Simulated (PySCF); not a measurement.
# C8H18OP2S: vibronic structure

What do calculations give for the vibronic structure of C8H18OP2S (`CP(C)CCP1(=S)CCOCC1`)?

Programs: PySCF 2.14.0, with routines of our own; each step states its level. All values are computed. Atoms count from 0.

### Step 1. The starting structure

30 atoms, charge 0, multiplicity 1; geometry from: GFN2-xTB.

### Step 2. Vibronic structure: TDA CAM-B3LYP/def2-SV(P)

What the job is given:

```
{"job": {"kind": "vib", "xc": "CAM-B3LYP", "basis": "def2-SV(P)", "tda": true}, "charge": 0, "multiplicity": 1}
C      3.652849    -1.288737     0.179235
P      3.177477     0.402370     0.761057
C      4.035347     1.377059    -0.555459
C      1.470873     0.480602     0.008434
C      0.468523    -0.362847     0.780860
P     -1.142817    -0.346590    -0.121030
S     -1.045594    -0.831320    -1.994979
C     -1.893770     1.308895     0.201568
C     -3.381427     1.192930    -0.139487
O     -4.060873     0.281476     0.688294
C     -3.709877    -1.059339     0.450427
C     -2.282131    -1.386135     0.894173
H      3.356139    -1.448212    -0.856810
H      4.732423    -1.392416     0.270837
H      3.187307    -2.040205     0.813757
H      5.110300     1.312555    -0.398317
H      3.787896     1.000390    -1.547082
H      3.738339     2.420975    -0.477091
H      1.504395     0.145809    -1.034829
H      1.157318     1.529275     0.018227
H      0.338223     0.002810     1.801650
H      0.791710    -1.407913     0.820768
H     -1.761128     1.588743     1.248316
H     -1.421899     2.052421    -0.444455
H     -3.484902     0.896831    -1.195816
H     -3.881836     2.153632     0.008602
H     -3.816590    -1.294086    -0.620608
H     -4.430484    -1.655820     1.016214
H     -2.063095    -2.440079     0.708182
H     -2.150715    -1.164514     1.954882
```

Method: TDA CAM-B3LYP/def2-SV(P) vertical-gradient vibronic structure (displaced harmonic oscillators, Condon), gas phase.

On the command line:

```
OMP_NUM_THREADS=1 python excited_run.py task.json out
```

One launch serves the whole session: the jobs run in the order shown.

What it wrote:

```text
final grid: 110256 points
cycle   1  E = -1470.8377036063  dE =  1.855e+00  |g| = 7.263e-01  |ddm| = 5.468e+00
cycle   2  E = -1470.8215995688  dE =  1.610e-02  |g| = 8.252e-01  |ddm| = 2.097e+00
cycle   3  E = -1470.9677780663  dE = -1.462e-01  |g| = 9.029e-02  |ddm| = 1.114e+00
cycle   4  E = -1470.9694217136  dE = -1.644e-03  |g| = 3.568e-02  |ddm| = 1.226e-01
cycle   5  E = -1470.9697368791  dE = -3.152e-04  |g| = 5.833e-03  |ddm| = 4.547e-02
cycle   6  E = -1470.9697461334  dE = -9.254e-06  |g| = 1.681e-03  |ddm| = 9.919e-03
cycle   7  E = -1470.9697469286  dE = -7.952e-07  |g| = 4.010e-04  |ddm| = 3.154e-03
cycle   8  E = -1470.9697469724  dE = -4.389e-08  |g| = 1.838e-04  |ddm| = 9.790e-04
cycle   9  E = -1470.9697469821  dE = -9.652e-09  |g| = 3.973e-05  |ddm| = 3.720e-04
cycle  10  E = -1470.9697469826  dE = -5.475e-10  |g| = 1.429e-05  |ddm| = 1.146e-04
converged SCF energy = -1470.9697469826

Singlet excitations (eV, f): 6.623 (0.0013)  6.651 (0.0127)  6.697 (0.0102)  6.822 (0.0201)  6.969 (0.0318)  7.140 (0.1553)

State S1  6.6228 eV  f = 0.00128  H-1->L+1 0.54, H->L+1 0.09, H-1->L+3 0.08
  relaxed dipole 1.616 D, largest gradient of the excitation energy 0.0661 Eh/bohr
  mode    cm-1        S   lambda/meV  Raman
   21    593.6    2.3461     172.7   1.000
    5    105.2   11.1534     145.4   0.149
   12    237.4    2.9451      86.7   0.201
   11    200.8    2.9135      72.5   0.142
   13    243.3    1.6113      48.6   0.115
    6    133.0    2.8834      47.5   0.062
   26    742.2    0.4619      42.5   0.308
   17    369.0    0.9000      41.2   0.148
    3     59.4    5.4686      40.3   0.023
   22    681.6    0.4672      39.5   0.263
   35    918.5    0.2447      27.9   0.250
    9    181.5    0.8984      20.2   0.036
  reorganisation energy 0.9668 eV, total S 35.846, 0-0 5.6559 eV

State S5  6.9691 eV  f = 0.03178  H->L+4 0.24, H->L+3 0.17, H->L+6 0.14
  relaxed dipole 0.848 D, largest gradient of the excitation energy 0.0802 Eh/bohr
  mode    cm-1        S   lambda/meV  Raman
   13    243.3   10.8583     327.5   0.681
   11    200.8    9.4953     236.4   0.406
   21    593.6    2.6774     197.1   1.000
   29    791.3    0.7723      75.8   0.513
   17    369.0    1.0932      50.0   0.158
   10    197.0    1.2213      29.8   0.050
   20    539.6    0.4118      27.6   0.127
    9    181.5    1.1009      24.8   0.038
   14    264.6    0.6813      22.4   0.051
    6    133.0    1.3499      22.3   0.025
    4     76.1    2.2664      21.4   0.014
   39    997.3    0.1697      21.0   0.179
  reorganisation energy 1.2149 eV, total S 37.324, 0-0 5.7542 eV

State S6  7.1396 eV  f = 0.15529  H-2->L+1 0.35, H-2->L 0.20, H->L 0.16
  relaxed dipole 3.669 D, largest gradient of the excitation energy 0.0371 Eh/bohr
  mode    cm-1        S   lambda/meV  Raman
    7    157.8    7.6638     149.9   0.676
   15    292.9    2.3228      84.3   0.706
   16    331.9    1.4670      60.4   0.573
   10    197.0    1.6219      39.6   0.223
   37    939.0    0.3199      37.2   1.000
   33    874.4    0.3267      35.4   0.885
   23    688.4    0.3665      31.3   0.616
   35    918.5    0.1902      21.7   0.569
   34    909.3    0.1858      20.9   0.545
   41   1040.0    0.1462      18.9   0.561
   39    997.3    0.1322      16.3   0.466
   40   1034.1    0.1192      15.3   0.452
  reorganisation energy 0.6351 eV, total S 17.376, 0-0 6.5045 eV

State T1  5.6545 eV  f = 0.00000  H-2->L+1 0.22, H-2->L 0.17, H-2->L+2 0.09
  relaxed dipole 3.191 D, largest gradient of the excitation energy 0.0458 Eh/bohr
  mode    cm-1        S   lambda/meV  Raman
   15    292.9    2.4460      88.8   0.538
   27    744.6    0.7036      65.0   1.000
    7    157.8    2.8682      56.1   0.183
   23    688.4    0.6343      54.1   0.771
   33    874.4    0.4454      48.3   0.873
   37    939.0    0.2481      28.9   0.561
   10    197.0    0.7259      17.7   0.072
   11    200.8    0.5441      13.5   0.056
    6    133.0    0.6953      11.5   0.032
   32    860.0    0.1014      10.8   0.192
   12    237.4    0.3398      10.0   0.049
   25    732.7    0.0990       9.0   0.136
  reorganisation energy 0.4973 eV, total S 11.471, 0-0 5.1572 eV
  absorption maximum 5.621 eV, width 0.480 eV
```

Wall time 3.5 min (1 thread of Intel Xeon Platinum 8488C, shared host); peak memory 2.2 GiB.

The fields below are evaluated on a grid from the run's orbitals.

Frontier orbitals at CAM-B3LYP/def2-SV(P), with the share of their density that lies nearest to each atom:

| orbital | energy (eV) | lies on |
| --- | --- | --- |
| HOMO | -7.48 | S6 67 %; P1 9 % |
| LUMO | 2.18 | H20, H22 about 15 % each; H29 10 %; P1 7 % |

ELF in a plane through or near 17 of the atoms.

Ten even steps from '0' (0.00) to '9' (1.00):
```
0000000000000000000000000000
0000000000000000000000000000
0000000000000000000000000000
0000006830000004500298100000
0000029980000019940699600000
0000139980196029971899500000
0005758950599009977697000000
0029993340699004519332100000
0019995865526016975488840000
0006855747577464560266840000
0000001555668692062387200000
0000024883135585596715200000
0001999153059842644959981000
0002999498069920386549991000
0000996799129800699308980000
0000121699101000699300200000
0000000387000000276100000000
0000000000000000000000000000
0000000000000000000000000000
0000000000000000000000000000
```
The map spans 15.6 Å across and 10.0 Å up, centred on the molecule. Atoms in the plane (x, y in Å): C0 (-3.6, -1.5), C2 (-4.1, 1.3), C3 (-1.5, 0.4), C7 (1.8, 1.3), C8 (3.3, 1.4), O9 (4.1, 0.4), C10 (3.8, -0.9), C11 (2.4, -1.4), H13 (-4.6, -1.7), H14 (-3.0, -2.3), H15 (-5.2, 1.1), H17 (-3.9, 2.3), H19 (-1.2, 1.4), H21 (-0.7, -1.6), H23 (1.3, 2.2), H25 (3.8, 2.3), H27 (4.5, -1.6).

log10 of the density (e/Å³) in the same plane.

Ten even steps from '0' (-4.0) to '9' (1.4):
```
0000000000000000000000000000
0000000000000000000000000000
0000012210000001111222100000
0000234432111123433444210000
0001345543222235554565310000
0013457754444346766676420000
0024567764565446777776420000
0035779765676546787876531000
0025677766787556776788642000
0024566767797667765688742000
0012345676777777766677642000
0002456776567777777787642000
0013567876467766679777753000
0013577776456654677667642000
0002456776445544577555542000
0001344565333323455433320000
0000123444211112344322110000
0000001222100000122100000000
0000000000000000000000000000
0000000000000000000000000000
```
The map spans 15.6 Å across and 10.0 Å up, centred on the molecule. Atoms in the plane (x, y in Å): C0 (-3.6, -1.5), C2 (-4.1, 1.3), C3 (-1.5, 0.4), C7 (1.8, 1.3), C8 (3.3, 1.4), O9 (4.1, 0.4), C10 (3.8, -0.9), C11 (2.4, -1.4), H13 (-4.6, -1.7), H14 (-3.0, -2.3), H15 (-5.2, 1.1), H17 (-3.9, 2.3), H19 (-1.2, 1.4), H21 (-0.7, -1.6), H23 (1.3, 2.2), H25 (3.8, 2.3), H27 (4.5, -1.6).

On the surface of density 0.002 e/bohr³ the electrostatic potential runs from -1.27 V near S6 to 1.12 V near H20.

### Step 3. Vibronic structure: TDA BP86/def2-SV(P)

The job, as its differences from that of step 2:

```diff
@@ -1,2 +1,2 @@
-{"job": {"kind": "vib", "xc": "CAM-B3LYP", "basis": "def2-SV(P)", "tda": true}, "charge": 0, "multiplicity": 1}
+{"job": {"kind": "vib", "xc": "BP86", "basis": "def2-SV(P)", "tda": true, "temperature": 10, "fwhm_ev": 0.15}, "charge": 0, "multiplicity": 1}
 C      3.652849    -1.288737     0.179235
```

Method: TDA BP86/def2-SV(P) vertical-gradient vibronic structure (displaced harmonic oscillators, Condon), gas phase.

What it wrote:

```text
final grid: 110256 points
cycle   1  E = -1471.0575876493  dE =  1.165e+00  |g| = 9.208e-01  |ddm| = 5.648e+00
cycle   2  E = -1470.6930927956  dE =  3.645e-01  |g| = 1.545e+00  |ddm| = 3.579e+00
cycle   3  E = -1471.2539380005  dE = -5.608e-01  |g| = 2.626e-01  |ddm| = 2.599e+00
cycle   4  E = -1471.2691959990  dE = -1.526e-02  |g| = 7.522e-02  |ddm| = 4.233e-01
cycle   5  E = -1471.2703864699  dE = -1.190e-03  |g| = 3.103e-02  |ddm| = 1.590e-01
cycle   6  E = -1471.2706431379  dE = -2.567e-04  |g| = 1.184e-02  |ddm| = 8.200e-02
cycle   7  E = -1471.2706841078  dE = -4.097e-05  |g| = 2.746e-03  |ddm| = 2.545e-02
cycle   8  E = -1471.2706860916  dE = -1.984e-06  |g| = 5.170e-04  |ddm| = 4.289e-03
cycle   9  E = -1471.2706861565  dE = -6.490e-08  |g| = 1.603e-04  |ddm| = 8.149e-04
cycle  10  E = -1471.2706861627  dE = -6.199e-09  |g| = 5.224e-05  |ddm| = 2.632e-04
cycle  11  E = -1471.2706861632  dE = -5.016e-10  |g| = 3.244e-05  |ddm| = 1.393e-04
cycle  12  E = -1471.2706861635  dE = -2.756e-10  |g| = 4.781e-06  |ddm| = 5.422e-05
converged SCF energy = -1471.2706861635

Singlet excitations (eV, f): 5.539 (0.0016)  5.619 (0.0445)  5.668 (0.0021)  5.756 (0.0095)  5.972 (0.0026)  6.056 (0.0286)

State S1  5.5391 eV  f = 0.00161  H-1->L 0.69, H->L 0.27
  relaxed dipole 8.768 D, largest gradient of the excitation energy 0.0766 Eh/bohr
  mode    cm-1        S   lambda/meV  Raman
    7    157.8    6.9472     135.9   0.309
   17    369.0    1.8910      86.5   0.461
   33    874.4    0.7310      79.2   1.000
   23    688.4    0.7715      65.8   0.654
   27    744.6    0.6402      59.1   0.635
   16    331.9    1.1708      48.2   0.231
   21    593.6    0.5880      43.3   0.371
   39    997.3    0.3329      41.2   0.592
   28    770.2    0.3281      31.3   0.348
   20    539.6    0.4474      29.9   0.233
   35    918.5    0.2291      26.1   0.346
    3     59.4    3.2206      23.7   0.020
  reorganisation energy 0.8673 eV, total S 22.929, 0-0 4.6719 eV

State S2  5.6193 eV  f = 0.04447  H->L 0.47, H-1->L 0.19, H->L+1 0.19
  relaxed dipole 6.673 D, largest gradient of the excitation energy 0.0806 Eh/bohr
  mode    cm-1        S   lambda/meV  Raman
   28    770.2    1.0081      96.3   1.000
    7    157.8    4.4936      87.9   0.187
   13    243.3    2.5060      75.6   0.248
   16    331.9    1.2417      51.1   0.229
   33    874.4    0.4704      51.0   0.601
   23    688.4    0.5404      46.1   0.428
   27    744.6    0.4727      43.6   0.438
   12    237.4    1.1903      35.0   0.112
   39    997.3    0.2187      27.0   0.364
   32    860.0    0.2240      23.9   0.277
   25    732.7    0.2491      22.6   0.224
    5    105.2    1.4867      19.4   0.027
  reorganisation energy 0.7242 eV, total S 18.098, 0-0 4.8951 eV
  absorption maximum 5.579 eV, width 0.542 eV

State S6  6.0561 eV  f = 0.02861  H-2->L 0.48, H->L+5 0.14, H->L+3 0.13
  relaxed dipole 4.716 D, largest gradient of the excitation energy 0.0478 Eh/bohr
  mode    cm-1        S   lambda/meV  Raman
   16    331.9    4.4521     183.2   1.000
    7    157.8    4.0858      79.9   0.207
   37    939.0    0.4476      52.1   0.805
   21    593.6    0.6626      48.8   0.476
   17    369.0    0.9943      45.5   0.276
   12    237.4    1.2020      35.4   0.138
   28    770.2    0.1935      18.5   0.234
   39    997.3    0.1439      17.8   0.292
   36    936.5    0.0930      10.8   0.166
   46   1150.2    0.0709      10.1   0.191
   41   1040.0    0.0774      10.0   0.171
    8    166.0    0.4604       9.5   0.026
  reorganisation energy 0.6328 eV, total S 15.861, 0-0 5.4233 eV
  absorption maximum 6.015 eV, width 0.488 eV

State T1  5.2012 eV  f = 0.00000  H->L 0.77, H-2->L 0.11
  relaxed dipole 0.917 D, largest gradient of the excitation energy 0.0411 Eh/bohr
  mode    cm-1        S   lambda/meV  Raman
   17    369.0    1.6247      74.3   0.826
    7    157.8    3.7875      74.1   0.352
   27    744.6    0.4833      44.6   1.000
   23    688.4    0.4773      40.7   0.844
   33    874.4    0.3488      37.8   0.995
   13    243.3    1.1672      35.2   0.258
   21    593.6    0.4010      29.5   0.527
   11    200.8    0.7882      19.6   0.119
   10    197.0    0.7389      18.0   0.107
   39    997.3    0.1323      16.4   0.491
   28    770.2    0.1451      13.9   0.321
   29    791.3    0.1186      11.6   0.277
  reorganisation energy 0.5016 eV, total S 12.134, 0-0 4.6996 eV
  absorption maximum 5.168 eV, width 0.444 eV
```

Run time: 2.1 min. Hardware: 1 thread of Intel Xeon Platinum 8488C, shared host; peak memory 1.9 GiB.

### Step 4. What came out

| quantity | value |
| --- | --- |
| S1: vertical, reorganisation, 0-0, total S (step 2, TDA CAM-B3LYP/def2-SV(P), modes from GFN2-xTB) | 6.62, 0.97, 5.66 eV; 35.8 |
| S5: vertical, reorganisation, 0-0, total S (step 2, TDA CAM-B3LYP/def2-SV(P), modes from GFN2-xTB) | 6.97, 1.21, 5.75 eV; 37.3 |
| S6: vertical, reorganisation, 0-0, total S (step 2, TDA CAM-B3LYP/def2-SV(P), modes from GFN2-xTB) | 7.14, 0.64, 6.50 eV; 17.4 |
| surface potential, least and greatest | -1.27 V and 1.12 V |
| S1: vertical, reorganisation, 0-0, total S (step 3, TDA BP86/def2-SV(P), modes from GFN2-xTB) | 5.54, 0.87, 4.67 eV; 22.9 |
| S2: vertical, reorganisation, 0-0, total S (step 3, TDA BP86/def2-SV(P), modes from GFN2-xTB) | 5.62, 0.72, 4.90 eV; 18.1 |
| S6: vertical, reorganisation, 0-0, total S (step 3, TDA BP86/def2-SV(P), modes from GFN2-xTB) | 6.06, 0.63, 5.42 eV; 15.9 |

What this shows: Some states lie very close; unless symmetry makes them partners, their order is unsure. In steps 2, 3 the harmonic model is doubtful. Where the total S runs above about 15, soft modes carry it and the harmonic 0-0 value is unusable. The vibronic model keeps the ground-state modes (from xTB) and shifts them along the gradient alone, so it can miss much of the relaxation that a full optimisation finds.
